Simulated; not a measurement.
# ZnGaC4N4: what a guessed cell relaxes into, part 2 of 4

Aim: relax a trial structure of ZnGaC4N4 and see where it ends.

DFT PBE, scalar-relativistic, plane waves, PAW. The steps go on from the part before.

## Step 4: Coarse relaxation

The input, input.yaml:

```yaml
crystal:
  lattice:
    - [5.85664113, 0.0, 0.0]
    - [0.0, 5.85664113, 0.0]
    - [0.0, 0.0, 5.85664113]
  atoms:
    - { symbol: Zn, position: [0.0, 0.0, 0.0] }
    - { symbol: Ga, position: [0.5, 0.5, 0.5] }
    - { symbol: C, position: [0.18897871, 0.18897871, 0.18897871] }
    - { symbol: C, position: [0.18897871, 0.81102129, 0.81102129] }
    - { symbol: C, position: [0.81102129, 0.18897871, 0.81102129] }
    - { symbol: C, position: [0.81102129, 0.81102129, 0.18897871] }
    - { symbol: "N", position: [0.30431782, 0.30431782, 0.30431782] }
    - { symbol: "N", position: [0.30431782, 0.69568218, 0.69568218] }
    - { symbol: "N", position: [0.69568218, 0.30431782, 0.69568218] }
    - { symbol: "N", position: [0.69568218, 0.69568218, 0.30431782] }
basis:
  ecutwfc: 420
kpoints:
  mp_grid: { grid: [4, 4, 4] }
hamiltonian:
  xc: pbe
scf:
  occupations: { method: gaussian, width: 0.1 }
  lower_state_search: "off"
output:
  forces: true
  stress: true
  eigenvalues: true
relax:
  adjacent_minimum: "off"
  f_tol: 0.04
  max_steps: 70
  cell: { stress_tol: 0.4 }
```

Command:

```
dft run input.yaml --threads 1 --pin off --max-ram 2560MiB --backend cpu --events-out ev --progress --plain --runs-dir out
```

Standard output:

```text
Warning: RAYON_NUM_THREADS=1 ignored (pool sized by the plan → 1); use --threads N
Engine: dft, x86_64-unknown-linux-gnu
Pseudopotentials: kind: paw
Pseudopotential: Zn, paw, valence charge 12, recommended cutoff 420 eV (normal), Zn.paw
Pseudopotential: Ga, paw, valence charge 13, recommended cutoff 420 eV (normal), Ga.paw
Pseudopotential: C, paw, valence charge 4, recommended cutoff 420 eV (normal), C.paw
Pseudopotential: N, paw, valence charge 5, recommended cutoff 420 eV (normal), N.paw
Functional definition: PBE
  parameter kappa = 0.804
  parameter beta = 0.06672455060314922
  exchange = pbe_x(kappa = kappa, mu = beta*pi^2/3)
  correlation = pbe_c(beta = beta)
Crystal: 10 atoms, lattice volume = 200.884 Å³
Basis set: ecut = 420 eV, 3887 PW (Γ), exchange–correlation on 80×80×80 points (8 copies of the dense FFT grid, shifted against one another)
Bands: 41, of which v1, the nominal top of the filled ones, is band 31 counted from 1 (30 counted from 0)
Symmetry: 24 space group operations
Space group: P-43m (ITA 215), of the structure as read, at distance tolerance 5.9e-5 Å
k-points: 10 of 64 (time reversal used)
Non-local potential: Zn, projectors of the file, l = 0: 2, l = 1: 2, l = 2: 3, l = 3: 1
Non-local potential: Ga, projectors of the file, l = 0: 2, l = 1: 2, l = 2: 3, l = 3: 1
Non-local potential: C, projectors of the file, l = 0: 2, l = 1: 2, l = 2: 1
Non-local potential: N, projectors of the file, l = 0: 2, l = 1: 2, l = 2: 1
PAW form: soft (Blöchl's): semilocal exchange-correlation on the pseudo side does not see the compensation charge
PAW one-centre angular grid: Zn, 590 points (default); XC on 64 Gauss nodes
PAW one-centre angular grid: Ga, 590 points (default); XC on 64 Gauss nodes
PAW one-centre angular grid: C, 110 points (default); XC on 64 Gauss nodes
PAW one-centre angular grid: N, 110 points (default); XC on 64 Gauss nodes
Initial density: superposition of atomic densities (neutral atoms: chi_scale 0, normalization atom), corrected by the library's trained network
Initial wavefunctions: pseudopotential atomic-orbital guess
Functional: x = pbe(κ = 0.804, μ = 0.2195149727645171), c = pbe(β = 0.06672455060314922)
SCF iter   1: F=—  HF=-9636.703864 eV  |F-HF|=—  |Δ(HF+E_count)|=         —  Δρ=2.23e-3  dr2=1.28e-2  ethr=1.77e-3  ⟨swp⟩=6.3  Hψ=1855  notcnv=0
preconditioner: auto → LDOS  [metal: Δε(μ)=0.074 eV  Ē_g=13.076 eV  σ=0.100 eV  W_gap=0.38  n_scr=32 (ndim 8)  ℏωp=20.5 eV  f_vac=0.304  D(μ)=9.49/eV (n_scr^D=80)  β→1.0]
SCF iter   2: F=—  HF=-9636.722209 eV  |F-HF|=—  |Δ(HF+E_count)|=   1.83e-2  Δρ=9.77e-4  dr2=2.36e-3  ethr=2.09e-5  ⟨swp⟩=2.0  Hψ=798  notcnv=0
SCF iter   3: F=—  HF=-9636.722465 eV  |F-HF|=—  |Δ(HF+E_count)|=   2.56e-4  Δρ=6.67e-4  dr2=1.39e-3  ethr=3.86e-6  ⟨swp⟩=2.0  Hψ=703  notcnv=0
SCF iter   4: F=—  HF=-9636.722216 eV  |F-HF|=—  |Δ(HF+E_count)|=   2.49e-4  Δρ=2.03e-4  dr2=1.76e-4  ethr=2.29e-6  ⟨swp⟩=2.0  Hψ=569  notcnv=0
SCF iter   5: F=—  HF=-9636.722303 eV  |F-HF|=—  |Δ(HF+E_count)|=   8.66e-5  Δρ=3.82e-4  dr2=2.04e-4  ethr=2.88e-7  ⟨swp⟩=2.0  Hψ=663  notcnv=0
SCF iter   6: F=—  HF=-9636.722222 eV  |F-HF|=—  |Δ(HF+E_count)|=   8.12e-5  Δρ=6.15e-5  dr2=1.34e-5  ethr=2.88e-7  ⟨swp⟩=2.0  Hψ=596  notcnv=0
SCF iter   7: F=—  HF=-9636.722190 eV  |F-HF|=—  |Δ(HF+E_count)|=   3.21e-5  Δρ=4.98e-5  dr2=4.04e-6  ethr=2.19e-8  ⟨swp⟩=2.0  Hψ=666  notcnv=0
SCF iter   8: F=—  HF=-9636.722189 eV  |F-HF|=—  |Δ(HF+E_count)|=   6.35e-7  Δρ=1.90e-5  dr2=1.47e-6  ethr=6.62e-9  ⟨swp⟩=2.0  Hψ=662  notcnv=0
SCF iter   9: F=—  HF=-9636.722189 eV  |F-HF|=—  |Δ(HF+E_count)|=   8.70e-8  Δρ=9.00e-6  dr2=4.42e-7  ethr=2.41e-9  ⟨swp⟩=2.2  Hψ=630  notcnv=0
SCF iter  10: F=—  HF=-9636.722189 eV  |F-HF|=—  |Δ(HF+E_count)|=   1.62e-8  Δρ=6.04e-6  dr2=1.24e-7  ethr=7.24e-10  ⟨swp⟩=2.5  Hψ=590  notcnv=0
SCF iter  11: F=-9636.722189 eV  HF=-9636.722189 eV  |F-HF|=5.26e-9  |Δ(HF+E_count)|=   1.40e-8  Δρ=1.84e-6  dr2=9.49e-9  ethr=1.64e-10  ⟨swp⟩=9.7  Hψ=1514  notcnv=0
SCF 1 converged in 11 iterations: F = -9636.722189 eV  dr2 = 9.49e-9
relax step   1: F+E_penalty+E_count = -9636.72218894 eV  Δ(F+E_penalty+E_count) = +0.000e0 eV  max|allowed force component| = 1.160e0 eV/Å  Δτ_max = 0.0000 Å  P = +0.510 GPa  Ω = 200.884 Å³  (11 SCF iters, dr2 threshold 1.00e-7 eV, accepted)
Crystal: 10 atoms, lattice volume = 199.510 Å³
Initial density: handed on by an earlier stage of this run
Initial wavefunctions: those handed on with the density
iter 1 solved again at ethr=4.21e-4 eV; its pass at ethr=3.10e-3 eV (dr2=2.57e-1 eV) is discarded
SCF iter   1: F=—  HF=-9637.146142 eV  |F-HF|=—  |Δ(HF+E_count)|=         —  Δρ=1.44e-2  dr2=2.70e-1  ethr=4.21e-4  ⟨swp⟩=1.0  Hψ=1921  notcnv=0
preconditioner: auto → LDOS  [metal: Δε(μ)=0.073 eV  Ē_g=13.125 eV  σ=0.100 eV  W_gap=0.36  n_scr=32 (ndim 8)  ℏωp=20.5 eV  f_vac=0.301  D(μ)=9.42/eV (n_scr^D=80)  β→1.0]
SCF iter   2: F=—  HF=-9637.100101 eV  |F-HF|=—  |Δ(HF+E_count)|=   4.60e-2  Δρ=3.90e-3  dr2=1.49e-2  ethr=4.21e-4  ⟨swp⟩=2.1  Hψ=821  notcnv=0
SCF iter   3: F=—  HF=-9637.099120 eV  |F-HF|=—  |Δ(HF+E_count)|=   9.81e-4  Δρ=1.70e-3  dr2=7.67e-3  ethr=2.45e-5  ⟨swp⟩=2.0  Hψ=812  notcnv=0
SCF iter   4: F=—  HF=-9637.097872 eV  |F-HF|=—  |Δ(HF+E_count)|=   1.25e-3  Δρ=1.20e-3  dr2=4.44e-3  ethr=1.26e-5  ⟨swp⟩=2.0  Hψ=678  notcnv=0
SCF iter   5: F=—  HF=-9637.097228 eV  |F-HF|=—  |Δ(HF+E_count)|=   6.44e-4  Δρ=4.20e-4  dr2=1.15e-3  ethr=7.27e-6  ⟨swp⟩=2.1  Hψ=491  notcnv=0
SCF iter   6: F=—  HF=-9637.097065 eV  |F-HF|=—  |Δ(HF+E_count)|=   1.64e-4  Δρ=2.77e-4  dr2=2.45e-4  ethr=1.88e-6  ⟨swp⟩=2.4  Hψ=671  notcnv=0
SCF iter   7: F=—  HF=-9637.097065 eV  |F-HF|=—  |Δ(HF+E_count)|=   7.07e-7  Δρ=1.29e-4  dr2=5.99e-5  ethr=4.02e-7  ⟨swp⟩=2.0  Hψ=597  notcnv=0
SCF iter   8: F=—  HF=-9637.097076 eV  |F-HF|=—  |Δ(HF+E_count)|=   1.03e-5  Δρ=7.48e-5  dr2=1.16e-5  ethr=9.81e-8  ⟨swp⟩=2.2  Hψ=631  notcnv=0
SCF iter   9: F=-9637.097076 eV  HF=-9637.097076 eV  |F-HF|=1.24e-8  |Δ(HF+E_count)|=   2.89e-7  Δρ=1.95e-5  dr2=7.56e-7  ethr=1.64e-9  ⟨swp⟩=7.5  Hψ=2115  notcnv=0
SCF 2 converged in 9 iterations: F = -9637.097076 eV  dr2 = 7.56e-7
relax step   2: F+E_penalty+E_count = -9637.09707607 eV  Δ(F+E_penalty+E_count) = -3.749e-1 eV  max|allowed force component| = 4.230e-1 eV/Å  Δτ_max = 0.0527 Å  P = -0.124 GPa  Ω = 199.510 Å³  energy of the carried Pulay correction = +2.689e-3 eV  (9 SCF iters, dr2 threshold 1.00e-6 eV, accepted)
Crystal: 10 atoms, lattice volume = 197.390 Å³
iter 1 solved again at ethr=5.65e-4 eV; its pass at ethr=3.10e-3 eV (dr2=3.44e-1 eV) is discarded
SCF iter   1: F=—  HF=-9637.262922 eV  |F-HF|=—  |Δ(HF+E_count)|=         —  Δρ=1.63e-2  dr2=3.65e-1  ethr=5.65e-4  ⟨swp⟩=1.3  Hψ=2013  notcnv=0
preconditioner: auto → LDOS  [metal: Δε(μ)=0.079 eV  Ē_g=13.223 eV  σ=0.100 eV  W_gap=0.40  n_scr=32 (ndim 8)  ℏωp=20.6 eV  f_vac=0.298  D(μ)=9.52/eV (n_scr^D=80)  β→1.0]
SCF iter   2: F=—  HF=-9637.200770 eV  |F-HF|=—  |Δ(HF+E_count)|=   6.22e-2  Δρ=4.94e-3  dr2=2.55e-2  ethr=5.65e-4  ⟨swp⟩=2.3  Hψ=823  notcnv=0
SCF iter   3: F=—  HF=-9637.199378 eV  |F-HF|=—  |Δ(HF+E_count)|=   1.39e-3  Δρ=2.41e-3  dr2=1.41e-2  ethr=4.18e-5  ⟨swp⟩=2.0  Hψ=815  notcnv=0
SCF iter   4: F=—  HF=-9637.196054 eV  |F-HF|=—  |Δ(HF+E_count)|=   3.32e-3  Δρ=1.45e-3  dr2=7.76e-3  ethr=2.31e-5  ⟨swp⟩=2.0  Hψ=726  notcnv=0
SCF iter   5: F=—  HF=-9637.195182 eV  |F-HF|=—  |Δ(HF+E_count)|=   8.72e-4  Δρ=6.09e-4  dr2=2.52e-3  ethr=1.27e-5  ⟨swp⟩=1.0  Hψ=395  notcnv=0
SCF iter   6: F=—  HF=-9637.194851 eV  |F-HF|=—  |Δ(HF+E_count)|=   3.30e-4  Δρ=4.44e-4  dr2=6.25e-4  ethr=4.13e-6  ⟨swp⟩=2.0  Hψ=536  notcnv=0
SCF iter   7: F=—  HF=-9637.194727 eV  |F-HF|=—  |Δ(HF+E_count)|=   1.25e-4  Δρ=1.95e-4  dr2=1.24e-4  ethr=1.02e-6  ⟨swp⟩=2.0  Hψ=615  notcnv=0
SCF iter   8: F=—  HF=-9637.194750 eV  |F-HF|=—  |Δ(HF+E_count)|=   2.29e-5  Δρ=7.97e-5  dr2=1.25e-5  ethr=2.03e-7  ⟨swp⟩=2.2  Hψ=607  notcnv=0
SCF iter   9: F=-9637.194751 eV  HF=-9637.194750 eV  |F-HF|=8.83e-8  |Δ(HF+E_count)|=   7.99e-7  Δρ=1.76e-5  dr2=6.06e-7  ethr=1.64e-9  ⟨swp⟩=8.2  Hψ=2173  notcnv=0
SCF 3 converged in 9 iterations: F = -9637.194751 eV  dr2 = 6.06e-7
relax step   3: F+E_penalty+E_count = -9637.19475053 eV  Δ(F+E_penalty+E_count) = -9.767e-2 eV  max|allowed force component| = 2.347e-1 eV/Å  Δτ_max = 0.0561 Å  P = +1.097 GPa  Ω = 197.390 Å³  energy of the carried Pulay correction = +6.873e-3 eV  (9 SCF iters, dr2 threshold 1.00e-6 eV, accepted)
Crystal: 10 atoms, lattice volume = 200.612 Å³
iter 1 solved again at ethr=3.98e-5 eV; its pass at ethr=3.10e-3 eV (dr2=2.43e-2 eV) is discarded
SCF iter   1: F=—  HF=-9637.213392 eV  |F-HF|=—  |Δ(HF+E_count)|=         —  Δρ=3.59e-3  dr2=2.28e-2  ethr=3.98e-5  ⟨swp⟩=1.0  Hψ=1827  notcnv=0
preconditioner: auto → LDOS  [metal: Δε(μ)=0.073 eV  Ē_g=13.084 eV  σ=0.100 eV  W_gap=0.36  n_scr=32 (ndim 8)  ℏωp=20.5 eV  f_vac=0.305  D(μ)=9.36/eV (n_scr^D=80)  β→1.0]
SCF iter   2: F=—  HF=-9637.208117 eV  |F-HF|=—  |Δ(HF+E_count)|=   5.28e-3  Δρ=1.21e-3  dr2=1.49e-3  ethr=3.74e-5  ⟨swp⟩=2.0  Hψ=714  notcnv=0
SCF iter   3: F=—  HF=-9637.208306 eV  |F-HF|=—  |Δ(HF+E_count)|=   1.89e-4  Δρ=6.04e-4  dr2=8.79e-4  ethr=2.44e-6  ⟨swp⟩=2.0  Hψ=718  notcnv=0
SCF iter   4: F=—  HF=-9637.208138 eV  |F-HF|=—  |Δ(HF+E_count)|=   1.67e-4  Δρ=3.42e-4  dr2=3.84e-4  ethr=1.44e-6  ⟨swp⟩=2.2  Hψ=594  notcnv=0
SCF iter   5: F=—  HF=-9637.208091 eV  |F-HF|=—  |Δ(HF+E_count)|=   4.69e-5  Δρ=1.39e-4  dr2=8.99e-5  ethr=6.29e-7  ⟨swp⟩=2.0  Hψ=717  notcnv=0
SCF iter   6: F=—  HF=-9637.208081 eV  |F-HF|=—  |Δ(HF+E_count)|=   1.06e-5  Δρ=5.89e-5  dr2=1.87e-5  ethr=1.47e-7  ⟨swp⟩=2.0  Hψ=519  notcnv=0
SCF iter   7: F=—  HF=-9637.208079 eV  |F-HF|=—  |Δ(HF+E_count)|=   1.69e-6  Δρ=6.04e-5  dr2=1.07e-5  ethr=3.07e-8  ⟨swp⟩=2.0  Hψ=643  notcnv=0
SCF iter   8: F=-9637.208078 eV  HF=-9637.208078 eV  |F-HF|=5.74e-8  |Δ(HF+E_count)|=   1.54e-6  Δρ=1.71e-5  dr2=8.26e-7  ethr=1.64e-9  ⟨swp⟩=5.6  Hψ=2033  notcnv=0
SCF 4 converged in 8 iterations: F = -9637.208078 eV  dr2 = 8.26e-7
relax step   4: F+E_penalty+E_count = -9637.20807764 eV  Δ(F+E_penalty+E_count) = -1.333e-2 eV  max|allowed force component| = 3.376e-2 eV/Å  Δτ_max = 0.0131 Å  P = +0.044 GPa  Ω = 200.612 Å³  energy of the carried Pulay correction = +5.305e-4 eV  (8 SCF iters, dr2 threshold 1.00e-6 eV, accepted)
Initial wavefunctions: pseudopotential atomic-orbital guess (no wavefunctions were taken with the density)
iter 1 solved again at ethr=1.07e-7 eV; its pass at ethr=3.10e-3 eV (dr2=6.54e-5 eV) is discarded
SCF iter   1: F=—  HF=-9637.207976 eV  |F-HF|=—  |Δ(HF+E_count)|=         —  Δρ=1.72e-5  dr2=8.56e-7  ethr=1.07e-7  ⟨swp⟩=3.6  Hψ=2999  notcnv=0
preconditioner: auto → LDOS  [metal: Δε(μ)=0.073 eV  Ē_g=13.109 eV  σ=0.100 eV  W_gap=0.37  n_scr=32 (ndim 8)  ℏωp=20.5 eV  f_vac=0.302  D(μ)=9.39/eV (n_scr^D=80)  β→1.0]
SCF iter   2: F=—  HF=-9637.208078 eV  |F-HF|=—  |Δ(HF+E_count)|=   1.02e-4  Δρ=8.12e-6  dr2=3.08e-7  ethr=1.40e-9  ⟨swp⟩=2.1  Hψ=687  notcnv=0
SCF iter   3: F=—  HF=-9637.208078 eV  |F-HF|=—  |Δ(HF+E_count)|=   2.33e-7  Δρ=1.64e-5  dr2=4.53e-7  ethr=5.04e-10  ⟨swp⟩=2.0  Hψ=680  notcnv=0
SCF iter   4: F=—  HF=-9637.208078 eV  |F-HF|=—  |Δ(HF+E_count)|=   1.48e-7  Δρ=3.50e-6  dr2=7.99e-8  ethr=5.04e-10  ⟨swp⟩=2.0  Hψ=610  notcnv=0
SCF iter   5: F=—  HF=-9637.208078 eV  |F-HF|=—  |Δ(HF+E_count)|=   5.03e-9  Δρ=1.95e-6  dr2=1.20e-8  ethr=1.31e-10  ⟨swp⟩=2.1  Hψ=636  notcnv=0
SCF iter   6: F=-9637.208078 eV  HF=-9637.208078 eV  |F-HF|=3.44e-9  |Δ(HF+E_count)|=  3.38e-10  Δρ=1.14e-6  dr2=3.30e-9  ethr=1.05e-11  ⟨swp⟩=5.5  Hψ=1519  notcnv=0
SCF 5 converged in 6 iterations: F = -9637.208078 eV  dr2 = 3.30e-9
relax step   5: F+E_penalty+E_count = -9637.20807806 eV  Δ(F+E_penalty+E_count) = -4.216e-7 eV  max|allowed force component| = 3.408e-2 eV/Å  Δτ_max = 0.0000 Å  P = +0.042 GPa  Ω = 200.612 Å³  stress off target by 4.16e-2 GPa  SCF on the basis re-selected at this cell (its energy is not comparable with the rows above)  (6 SCF iters)
basis re-selected at this cell: Δ(F+E_penalty+E_count) = -4.216e-7 eV, ΔP = -0.002 GPa vs the last step (what re-selecting the basis moved, of the pressure what is left beyond the Pulay correction that the steps carried, after the strain that the cell walked since its last selection, with what the two solves' SCF thresholds leave and, on support functions, any second-order correction that the steps lacked; it is no measure of the basis error at this ecutwfc). This SCF's stress stands 4.16e-2 GPa from its target on what of the cell is left free (relax.cell.stress_tol is 4.00e-1 GPa) and its largest allowed force component is 3.41e-2 eV/Å (relax.f_tol is 4.00e-2 eV/Å): within both
SCF converged after 6 iterations
Free energy (F): -9637.208078 eV
Harris-Foulkes:  -9637.208078 eV  (|F-HF|=3.44e-9)
Internal energy: -9637.161117 eV  (E = F + TS)
E sigma→0 (E₀):  -9637.184598 eV
Entropy (-TS):   -0.046961 eV (-4.696 meV/atom)
Fermi energy:    3.920022 eV
--- Per-component energies (eV) ---
  E_band       = -460.140654
  E_kinetic    = 1100.454861
  E_local      = -7525.201002  (includes V_loc(G=0)·N_el)
  E_nonlocal   = 1343.475801
  E_hartree    = 3085.362686
  E_xc         = -622.322710
  E_vxc        = -630.859007  (∫ρ·V_xc dr)
  E_paw        = -4727.734223  (= ΣΔE_a)
  E_vpaw       = -918.739267  (= ΣTr[D̂ρ^β])
  E_aug_tail   = -0.000082  (compensation charges beyond the density's cutoff)
  E_ewald      = -2291.196447
  E_smearing   = -0.046961  (= −TS)
  E_closure    = -0.000000  (closes the sum)
  Σ components = -9637.208078   (vs F -9637.208078, Δ=0.00e0)
--- Forces (eV/Å), atoms counted from 1 ---
  atom   1  Zn    -0.00000000     0.00000000    -0.00000000
  atom   2  Ga    -0.00000000     0.00000000     0.00000000
  atom   3  C     -0.00537933    -0.00537933    -0.00537933
  atom   4  C     -0.00537933     0.00537933     0.00537933
  atom   5  C      0.00537933    -0.00537933     0.00537933
  atom   6  C      0.00537933     0.00537933    -0.00537933
  atom   7  N      0.03407938     0.03407938     0.03407938
  atom   8  N      0.03407938    -0.03407938    -0.03407938
  atom   9  N     -0.03407938     0.03407938    -0.03407938
  atom  10  N     -0.03407938    -0.03407938     0.03407938
  max |Σ_I F_I| component: 1.11e-16 eV/Å
--- Stress (GPa, compression-positive) ---
        0.041642      -0.000000      -0.000000
       -0.000000       0.041642       0.000000
       -0.000000       0.000000       0.041642
  P = ⅓ Tr σ = 0.0416 GPa (0.416 kbar)
--- Band table (eV; the first three rows and the last of 10) ---
  k-point 0: bands = ["-17.1269", "-16.9555", "-16.9555", "-16.9555", "-14.1962", "-14.1962", "-14.1962", "-14.0506", "-14.0506", "-9.5434", "-6.7978", "-6.7978", "-6.7978", "-6.0864", "-5.5363", "-5.5363", "-5.5363", "-5.1622", "-5.1622", "-3.2461", "-3.2461", "-2.9254", "-2.9254", "-2.9254", "-2.7978", "-2.7978", "-2.7978", "-2.2440", "-2.2440", "-2.2440", "3.8479", "3.8479", "3.8479", "4.5908", "4.5908", "5.5948", "6.0703", "6.0703", "6.0703", "6.3693", "9.2695"]
  k-point 1: bands = ["-17.1122", "-16.9701", "-16.9554", "-16.9554", "-14.1987", "-14.1960", "-14.1960", "-14.0506", "-14.0504", "-9.5054", "-7.0529", "-6.8022", "-6.8022", "-5.9104", "-5.5250", "-5.5250", "-5.4262", "-5.1568", "-5.1435", "-3.3608", "-3.2186", "-3.0533", "-3.0533", "-2.9575", "-2.8478", "-2.8478", "-2.8428", "-2.2098", "-2.0404", "-2.0404", "3.9278", "3.9278", "3.9559", "4.5101", "4.7607", "5.7773", "5.7773", "5.8507", "5.9009", "6.5428", "8.4958"]
  k-point 2: bands = ["-17.0935", "-16.9887", "-16.9554", "-16.9554", "-14.2011", "-14.1957", "-14.1957", "-14.0506", "-14.0502", "-9.4648", "-7.2378", "-6.8065", "-6.8065", "-5.8372", "-5.5134", "-5.5134", "-5.3049", "-5.1515", "-5.0922", "-3.4847", "-3.1827", "-3.1636", "-3.1636", "-2.9878", "-2.8961", "-2.8647", "-2.8647", "-2.1823", "-1.8869", "-1.8869", "4.0302", "4.0302", "4.2250", "4.2685", "5.0451", "5.4852", "5.4852", "5.5205", "6.2766", "7.0471", "7.4238"]
  k-point 9: bands = ["-17.0725", "-16.9720", "-16.9720", "-16.9720", "-14.1964", "-14.1964", "-14.1964", "-14.0500", "-14.0500", "-9.5754", "-6.8166", "-6.8166", "-6.8166", "-5.9777", "-5.5726", "-5.5726", "-5.5726", "-5.1285", "-5.1285", "-3.3906", "-3.3906", "-3.3906", "-2.7950", "-2.7950", "-2.6650", "-2.6650", "-2.6650", "-2.2389", "-2.2389", "-2.2389", "4.2771", "4.2771", "4.2771", "4.7316", "4.7316", "5.8779", "5.9888", "5.9888", "5.9888", "7.7766", "7.7766"]
--- Relaxed structure (4 steps of the walk, 4 accepted, 1 SCFs on fresh bases) ---
  F+E_penalty+E_count = -9637.20807806 eV   max|allowed force component| = 3.408e-2 eV/Å   (the final SCF, on the basis selected at the relaxed cell)
  cell:  # Å, volume = 200.6123 Å³
    - [5.853997743094587, -2.2790171008582292e-33, -6.965446632200503e-33]
    - [-2.664203089735676e-33, 5.853997743094587, 3.241982073051847e-33]
    - [-6.965446632200503e-33, 3.241982073051847e-33, 5.853997743094587]
  atoms:
    - { symbol: Zn, position: [-4.442965099289268e-19, 1.6290872030727279e-19, 1.9252848763586864e-19] }
    - { symbol: Ga, position: [0.49999999999999994, 0.49999999999999994, 0.49999999999999994] }
    - { symbol: C, position: [0.1976711149398659, 0.1976711149398659, 0.1976711149398659] }
    - { symbol: C, position: [0.1976711149398659, 0.802328885060134, 0.802328885060134] }
    - { symbol: C, position: [0.802328885060134, 0.1976711149398659, 0.802328885060134] }
    - { symbol: C, position: [0.802328885060134, 0.802328885060134, 0.1976711149398659] }
    - { symbol: N, position: [0.31375205170544157, 0.31375205170544157, 0.31375205170544157] }
    - { symbol: N, position: [0.31375205170544157, 0.6862479482945584, 0.6862479482945584] }
    - { symbol: N, position: [0.6862479482945584, 0.31375205170544157, 0.6862479482945584] }
    - { symbol: N, position: [0.6862479482945584, 0.6862479482945584, 0.31375205170544157] }
```

Run time: 90 s. Hardware: 1 thread of Intel Xeon at 2.50GHz (Skylake/Cascade Lake), shared host; peak memory 0.46 GiB.

Step by step:

```csv
step,energy from step 1 (eV/cell),largest force component (eV/Å),pressure (GPa),volume (Å³)
1,0.0000,1.1601,0.51,200.88
2,-0.3749,0.4230,-0.12,199.51
3,-0.4726,0.2347,1.10,197.39
4,-0.4859,0.0338,0.04,200.61
5,-0.4859,0.0341,0.04,200.61
```

Step 1 is the start. Step 5 repeats the geometry before it on a plane-wave basis chosen anew for that cell, so its energy need not be comparable with the rows above.

|  | before | after | change |
| --- | --- | --- | --- |
| a (Å) | 5.857 | 5.854 | 0.0 % |
| b (Å) | 5.857 | 5.854 | 0.0 % |
| c (Å) | 5.857 | 5.854 | 0.0 % |
| volume (Å³/atom) | 20.09 | 20.06 | -0.1 % |
| shortest distance (Å) | 1.170 | 1.177 | +0.6 % |
| space group (0.01 Å) | P-43m | P-43m | same |

The run keeps the 24 symmetry operations of the start, so it could not have lowered the symmetry.

[end of part 2 of 4]
